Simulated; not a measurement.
# TiTl3: the cost of one run

Method: DFT PBE, scalar-relativistic, plane waves, PAW.

3 further runs of the same task are left out: 2 that didn't finish, 1 set aside as unsound or not needed.

### Step 1. The structure to begin with

It takes space group I4/mmm (No. 139, tetragonal). The conventional cell has a = 3.845 Å, b = 3.845 Å, c = 8.623 Å, α = 90.00°, β = 90.00°, γ = 90.00°. Around Ti (site symmetry 4/mmm) lie 12 Al at 2.72 to 2.89 Å. Al (site symmetry 4/mmm) has 4 Ti at 2.72 Å and 8 Al at 2.89 Å as nearest neighbours. Al (site symmetry -4m2) is surrounded by 8 Al at 2.72 to 2.89 Å and 4 Ti at 2.89 Å.

Structure file:

```xyz
4
Lattice="-1.9227 1.9227 4.3114 1.9227 -1.9227 4.3114 1.9227 1.9227 -4.3114" Properties=species:S:1:pos:R:3 pbc="T T T"
Ti    0.0000    0.0000    0.0000
Al    0.0000    0.0000    4.3114
Al    0.0000    1.9227    2.1557
Al    1.9227    0.0000    2.1557
```

It goes back to an entry of the Materials Project, which need not be the stable form.

It is the result of an earlier relaxation at this level (volume 15.94 Å³/atom; gap on the mesh: none (metal)).

### Step 2. Swap Al → Tl

The start of TiTl3: fractional positions of relaxed TiAl3, cell scaled by 1.091, a guess from tabulated radii.

### Step 3. Quick check of gap, pressure and forces (TiTl3)

input.yaml reads:

```yaml
crystal:
  lattice:
    - [-2.0984708023, 2.0984708023, 4.7056129988]
    - [2.0984708023, -2.0984708023, 4.7056129988]
    - [2.0984708023, 2.0984708023, -4.7056129988]
  atoms:
    - { symbol: Ti, position: [0.0, 0.0, 0.0] }
    - { symbol: Tl, position: [0.5, 0.5, 0.0] }
    - { symbol: Tl, position: [0.75, 0.25, 0.5] }
    - { symbol: Tl, position: [0.25, 0.75, 0.5] }
basis:
  ecutwfc: 420
kpoints:
  mp_grid: { grid: [6, 6, 6] }
hamiltonian:
  xc: pbe
scf:
  occupations: { method: gaussian, width: 0.1 }
output:
  forces: true
  stress: true
  eigenvalues: true
```

The run is started by

```sh
$ dft run input.yaml --threads 1 --pin off --max-ram 2560MiB --backend cpu --events-out ev --progress --plain --runs-dir out
```

What time and memory should one allow on 1 thread of Intel Xeon 6975P-C (Granite Rapids), shared host?

About 2 s, with a peak of 0.46 GiB.
